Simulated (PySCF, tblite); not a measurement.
# C5H4BrFO2+ (doublet): geometry, infrared bands and EPR parameters

Aim: predict the infrared bands and EPR parameters of C5H4BrFO2+ (doublet) (`O=C(O)[C@@H]1[C+]([CH]F)[C@H]1Br`).

Computed with tblite 0.8.0 and PySCF 2.14.0, with density-fitted response routines of our own, on a single molecule in the gas phase. Atoms are numbered from 0 throughout.

## (1) Starting geometry

13 atoms, charge 1, multiplicity 2; geometry from: force field or distance geometry start.

Bonds of the start (Å): O0–C1 1.21, C1–O2 1.34, C1–C3 1.47, C3–C4 1.46, C4–C5 1.42, C5–F6 1.35, C4–C7 1.45, C7–Br8 1.91, C7–C3 1.50, O2–H9 0.99, C3–H10 1.09, C5–H11 1.08, C7–H12 1.07.

## (2) Geometry optimisation with GFN2-xTB

What the job is given:

```
{"job": {"kind": "relax", "xc": "GFN2-xTB", "basis": "xTB"}, "charge": 1, "multiplicity": 2}
O     -2.131100     1.021000     0.129200
C     -1.357000     0.254300    -0.397200
O     -1.205700     0.158900    -1.721500
C     -0.523100    -0.694700     0.352800
C      0.680100    -0.207200     1.027600
C      1.122500     1.142700     0.957800
F      1.250000     1.783900    -0.220800
C      0.848000    -1.095200    -0.108700
Br     1.492700    -2.846600     0.309600
H     -1.829900     0.846600    -2.063900
H     -1.092800    -1.406700     0.957200
H      1.522800     1.714600     1.783000
H      1.219100    -0.671100    -1.022900
```

Command:

```console
$ OMP_NUM_THREADS=1 python probes_run.py task.json out
```

One launch serves the whole session: the jobs run in the order shown.

The log of the run:

```text
step      E/eV     max force
  0    -790.10131    4.514
  1    -790.44052    2.636
  2    -790.52878    2.380
  3    -790.59969    0.741
  4    -790.65396    0.621
  5    -790.72295    0.959
  6    -790.76918    0.811
  7    -790.82415    0.834
  8    -790.89755    0.961
  9    -790.97423    0.996
 10    -791.03889    0.844
 11    -791.14808    0.942
 12    -791.27738    1.342
 13    -791.40710    1.366
 14    -791.46967    0.713
 15    -791.55232    1.273
 16    -791.48819    2.265
 17    -791.64096    0.779
 18    -791.68271    0.541
 19    -791.79425    0.819
 20    -791.86249    1.201
 21    -791.94253    1.091
 22    -792.01452    0.671
 23    -792.03575    0.508
 24    -792.07153    0.725
 25    -792.10508    0.870
 26    -792.12616    0.636
 27    -792.13962    0.339
 28    -792.14652    0.266
 29    -792.15362    0.234
 30    -792.15778    0.239
 31    -792.16418    0.203
 32    -792.16785    0.218
 33    -792.17196    0.219
 34    -792.17660    0.258
 35    -792.18277    0.222
 36    -792.18851    0.214
 37    -792.19339    0.221
 38    -792.19799    0.192
 39    -792.20348    0.246
 40    -792.20848    0.188
 41    -792.21180    0.160
 42    -792.21378    0.149
 43    -792.21522    0.126
 44    -792.21630    0.124
 45    -792.21745    0.089
 46    -792.21841    0.100
 47    -792.21987    0.141
 48    -792.22153    0.131
 49    -792.22306    0.102
 50    -792.22400    0.064
 51    -792.22461    0.060
 52    -792.22524    0.070
 53    -792.22609    0.100
 54    -792.22718    0.103
 55    -792.22831    0.084
 56    -792.22918    0.070
 57    -792.22967    0.052
 58    -792.22993    0.053
 59    -792.23009    0.036
 60    -792.23019    0.035
 61    -792.23027    0.028
 62    -792.23034    0.037
 63    -792.23041    0.024
 64    -792.23047    0.018
 65    -792.23050    0.018
 66    -792.23052    0.013
 67    -792.23055    0.014
 68    -792.23058    0.017
 69    -792.23061    0.016
 70    -792.23065    0.016
 71    -792.23069    0.017
 72    -792.23074    0.027
 73    -792.23080    0.033
 74    -792.23087    0.034
 75    -792.23096    0.034
 76    -792.23103    0.026
 77    -792.23110    0.019
 78    -792.23114    0.015
 79    -792.23117    0.014
 80    -792.23121    0.018
 81    -792.23127    0.026
 82    -792.23137    0.034
 83    -792.23149    0.035
 84    -792.23159    0.046
 85    -792.23168    0.031
 86    -792.23179    0.039
 87    -792.23200    0.057
 88    -792.23228    0.064
 89    -792.23256    0.055
 90    -792.23276    0.030
 91    -792.23287    0.086
 92    -792.23296    0.031
 93    -792.23302    0.024
 94    -792.23309    0.034
 95    -792.23312    0.025
 96    -792.23316    0.014
 97    -792.23318    0.006
```

Along the way: (not every step is listed)

```
step  energy from step 0 (eV)  largest force (eV/Å)
   0                   0.0000                4.5142
   1                  -0.3392                2.6363
   2                  -0.4275                2.3800
   3                  -0.4984                0.7407
   4                  -0.5526                0.6211
   5                  -0.6216                0.9587
   6                  -0.6679                0.8109
   7                  -0.7228                0.8342
   8                  -0.7962                0.9613
  16                  -1.3869                2.2645
  24                  -1.9702                0.7247
  32                  -2.0665                0.2176
  40                  -2.1072                0.1884
  48                  -2.1202                0.1310
  56                  -2.1279                0.0700
  64                  -2.1292                0.0179
  72                  -2.1294                0.0269
  80                  -2.1299                0.0178
  88                  -2.1310                0.0641
  92                  -2.1317                0.0315
  93                  -2.1317                0.0240
  94                  -2.1318                0.0338
  95                  -2.1318                0.0252
  96                  -2.1318                0.0136
  97                  -2.1319                0.0062
```

Distances of close pairs at the start and the end, largest changes first:

```
 bond  before (Å)  after (Å)  change (Å)
C4–C5       1.422      1.327      -0.096
C1–C3       1.469      1.544      +0.075
C5–F6       1.348      1.308      -0.040
C1–O2       1.336      1.303      -0.033
C4–C7       1.452      1.482      +0.030
C3–C7       1.501      1.527      +0.026
O0–C1       1.210      1.189      -0.021
C3–C4       1.463      1.447      -0.016
```

The final coordinates are the input of the step that follows.

## (3) Infrared spectrum with GFN2-xTB

What the job is given:

```
{"job": {"kind": "ir", "xc": "GFN2-xTB", "basis": "xTB"}, "charge": 1, "multiplicity": 2}
O     -2.738950     0.222951     0.086544
C     -1.676381     0.074387    -0.425980
O     -1.309721     0.354786    -1.644685
C     -0.518529    -0.505515     0.415190
C      0.736761     0.208033     0.504331
C      1.483594     1.178614     1.014602
F      2.780208     1.214150     0.846099
C      0.708863    -1.007821    -0.342358
Br     1.633242    -2.567830     0.290914
H     -2.030858     0.724483    -2.190060
H     -0.892816    -1.017423     1.297424
H      1.086317     2.036088     1.552439
H      0.733881    -0.914416    -1.422188
```

The log of the run:

```text
mode    cm-1     km/mol
  1      31.2      3.41
  2      71.3      0.26
  3      93.5      0.67
  4     134.8      5.05
  5     189.9      0.67
  6     233.7      1.10
  7     267.5     18.70
  8     373.6      5.65
  9     401.4     12.37
 10     532.5      6.53
 11     559.5     63.42
 12     621.2     53.16
 13     653.9    137.62
 14     722.7     49.15
 15     768.9     10.73
 16     786.1     17.95
 17     842.9     51.91
 18     935.3      7.07
 19     973.6      8.02
 20    1011.8     16.63
 21    1073.0      9.65
 22    1120.2    214.71
 23    1146.3     44.13
 24    1165.1     68.18
 25    1184.6     73.46
 26    1231.9    271.43
 27    1301.4    116.95
 28    1723.8    235.32
 29    1809.8    310.56
 30    3004.0     77.72
 31    3020.7      2.30
 32    3024.5     34.19
 33    3344.1    242.62
```

Which atoms move in the most intense modes:

```
cm⁻¹  km/mol                       atoms
 654   137.6            H9 53 %, C7 19 %
1120   214.7  O2 33 %, H9 29 %, H10 17 %
1232   271.4   C1 44 %, H9 17 %, O2 16 %
1301   117.0            C5 37 %, C3 22 %
1724   235.3            C4 58 %, C5 26 %
1810   310.6            C1 57 %, O0 33 %
3004    77.7                    H11 92 %
3344   242.6                     H9 94 %
```

## (4) g tensor and hyperfine couplings: B3LYP/def2-TZVP-core+pcH-1

Same as in step 3 but for these lines:

```diff
@@ -1,2 +1,2 @@
-{"job": {"kind": "ir", "xc": "GFN2-xTB", "basis": "xTB"}, "charge": 1, "multiplicity": 2}
+{"job": {"kind": "epr", "basis": "pcH-1"}, "charge": 1, "multiplicity": 2}
 O     -2.738950     0.222951     0.086544
```

Level: UKS B3LYP, def2-TZVP-core on Br, pcH-1 on C F H O, non-relativistic, mean-field spin-orbit, GIAO.

The log of the run:

```text
UKS, coarse grid
  cycle   1  E = -3016.79132347  |g| = 1.75e+00
  cycle   2  E = -3014.56486947  |g| = 2.12e+00
  cycle   3  E = -3016.20102904  |g| = 1.43e+00
  cycle   4  E = -3016.95625398  |g| = 4.49e-01
  cycle   5  E = -3016.96250531  |g| = 3.97e-01
  cycle   6  E = -3017.04587302  |g| = 1.04e-01
  cycle   7  E = -3017.04921819  |g| = 7.85e-02
  cycle   8  E = -3017.05223479  |g| = 2.42e-02
  cycle   9  E = -3017.05248129  |g| = 1.53e-02
  cycle  10  E = -3017.05261017  |g| = 9.48e-03
  cycle  11  E = -3017.05266140  |g| = 2.82e-03
  cycle  12  E = -3017.05266554  |g| = 1.64e-03
  cycle  13  E = -3017.05266485  |g| = 9.08e-04
UKS, final grid
  cycle   1  E = -3017.05266700  |g| = 1.65e-03
  cycle   2  E = -3017.05265863  |g| = 4.20e-03
  cycle   3  E = -3017.05266881  |g| = 3.19e-04
  cycle   4  E = -3017.05266884  |g| = 1.98e-04
  cycle   5  E = -3017.05266886  |g| = 1.57e-04
  cycle   6  E = -3017.05266888  |g| = 6.64e-05
  cycle   7  E = -3017.05266889  |g| = 2.49e-05
E = -3017.05266889 Eh   <S^2> = 0.7547 (exact 0.7500)
g shifts (ppm)      1          2          3
  rmc          -270       -270       -270
  gc             22         31         31
  oz_so        2038      65510     247753
  total        1815      65353     247628
hyperfine (MHz)  atom isotope    a_iso     a_fc   dipolar eigenvalues
    0   17O     -12.89     -12.69    -63.16     29.61     33.54
    1   13C      22.25      22.28     -6.69     -3.31     10.00
    2   17O      -5.21      -4.90     -7.58      2.80      4.78
    3   13C     -17.17     -18.12    -10.25     -8.13     18.37
    4   13C       4.08       3.66    -26.55    -17.85     44.40
    5   13C       5.18       5.26    -18.38    -16.41     34.79
    6   19F      61.91      57.74   -120.91   -116.15    237.06
    7   13C      -4.34      -7.63     -9.13     -7.64     16.77
    8  79Br     116.18     -14.83   -254.75   -235.92    490.67
    9    1H       1.65       1.59     -2.88      0.19      2.69
   10    1H      -4.93      -5.15     -4.41     -0.12      4.53
   11    1H       1.03       1.11     -8.24     -3.37     11.61
   12    1H      -6.65      -7.18     -3.09     -2.58      5.67
```

Wall time 4.5 min (1 thread of Arm Neoverse V1, shared host); peak memory 1.4 GiB.

Principal g values 2.00413, 2.06767, 2.24995; g(iso) = 2.10725, against 2.00232 for a free electron.

Hyperfine couplings, nucleus by nucleus at this fixed geometry (no averaging over rotations):

```
nuclei  isotope  a(iso) (MHz)  a(iso) (G, at g = 2.0023)  largest dipolar term (MHz)
   Br8     79Br         116.2                       41.5                       490.7
    F6      19F          61.9                       22.1                       237.1
    C1      13C          22.2                        7.9                        10.0
    C3      13C         -17.2                       -6.1                        18.4
    O0      17O         -12.9                       -4.6                       -63.2
   H12       1H          -6.7                       -2.4                         5.7
    O2      17O          -5.2                       -1.9                        -7.6
    C5      13C           5.2                        1.8                        34.8
   H10       1H          -4.9                       -1.8                         4.5
    C7      13C          -4.3                       -1.5                        16.8
    C4      13C           4.1                        1.5                        44.4
    H9       1H           1.7                        0.6                        -2.9
   H11       1H           1.0                        0.4                        11.6
```

Mulliken spin populations:

O0 0.20; C1 0.01; O2 0.01; C3 0.03; C4 0.19; C5 0.17; F6 0.05; C7 0.05; Br8 0.29; H9 0.00; H10 0.00; H11 0.00; H12 0.00

In first order the couplings over 0.8 MHz of 79Br, 19F, 1H give 128 distinct lines over 151.6 G.

Orbitals, density, ELF and potential are computed afterwards from the orbital file.

ELF in a plane through or near 5 of the atoms.

Values, 10 rows by 14 columns:
```
0.00 0.00 0.00 0.00 0.00 0.00 0.00 0.00 0.00 0.00 0.00 0.00 0.00 0.00
0.00 0.00 0.00 0.03 0.37 0.66 0.65 0.23 0.00 0.00 0.00 0.00 0.00 0.00
0.00 0.00 0.01 0.45 0.78 0.32 0.81 0.49 0.01 0.00 0.00 0.00 0.00 0.00
0.00 0.00 0.01 0.45 0.77 0.46 0.80 0.41 0.08 0.00 0.00 0.00 0.00 0.00
0.00 0.00 0.00 0.00 0.03 0.46 0.56 0.87 0.37 0.22 0.07 0.00 0.00 0.00
0.00 0.00 0.18 0.39 0.36 0.75 0.14 0.64 0.73 0.30 0.24 0.04 0.00 0.00
0.00 0.00 0.22 0.26 0.51 0.55 0.19 0.09 0.15 0.27 0.17 0.13 0.00 0.00
0.00 0.00 0.00 0.02 0.99 0.99 0.11 0.00 0.00 0.01 0.01 0.00 0.00 0.00
0.00 0.00 0.00 0.00 0.07 0.06 0.00 0.00 0.00 0.00 0.00 0.00 0.00 0.00
0.00 0.00 0.00 0.00 0.00 0.00 0.00 0.00 0.00 0.00 0.00 0.00 0.00 0.00
```
The map spans 11.1 Å across and 10.6 Å up, centred on the molecule. Atoms in the plane (x, y in Å): C1 (1.7, -0.3), C4 (-0.9, -0.2), C5 (-1.9, -1.1), Br8 (-1.4, 2.7), H11 (-1.8, -2.1).

log10 of the density (e/Å³) in the same plane.

Ten even steps from '0' (-4.0) to '9' (1.7):
```
0000000011111100000000000000
0000001223333221000000000000
0000012344554332100000000000
0000123566666543200000000000
0000134567876543210000000000
0000234577986554321000000000
0000124566776655432110000000
0000123455667766543322100000
0000123345667776655543210000
0001344455677776676654320000
0012455566797766788765421000
0013456678776655667665431000
0012455677765444455554320000
0001334567654332334443210000
0000123456543211122221000000
0000012334332100000000000000
0000000122211000000000000000
0000000000000000000000000000
0000000000000000000000000000
0000000000000000000000000000
```
The map spans 11.1 Å across and 10.6 Å up, centred on the molecule. Atoms in the plane (x, y in Å): C1 (1.7, -0.3), C4 (-0.9, -0.2), C5 (-1.9, -1.1), Br8 (-1.4, 2.7), H11 (-1.8, -2.1).

On the surface of density 0.002 e/bohr³ the electrostatic potential runs from 2.32 V near O0 to 6.61 V near H9.

The spin density lies nearest to Br8 27 %; O0 18 %; C4, C5 about 15 % each.

## (5) Outcome

| quantity | value |
| --- | --- |
| strongest single infrared mode (GFN2-xTB) | 1810 cm⁻¹, 311 km/mol |
| zero-point energy (GFN2-xTB) | 49.1 kcal/mol |
| g(iso) (B3LYP) | 2.10725 |
| ⟨S²⟩ | 0.755 (exact 0.75) |
| largest a(iso) | 79Br on Br8, 116.2 MHz |

In words: Relaxing lowered the energy by 2.132 eV in 97 steps; the close pair that moved most is C4–C5, from 1.422 to 1.327 Å. No mode is imaginary among the 33: a minimum at this level. The strongest single mode, at 1810 cm⁻¹, moves mainly C1 and O0. GFN2-xTB is a fitted tight-binding method: band positions and strengths are rough. Its intensities can rank the bands wrongly. The largest spin populations lie on Br8 (0.29 e), O0 (0.20 e). The isotropic g lies 104.9 ppt above the free-electron value. The hyperfine terms hold no scalar relativity, which the heavier nuclei need. These values are for one conformer; the search (at its own cheap level) found 1 more, at 0.53 kcal/mol, and measured spectra average over such forms.
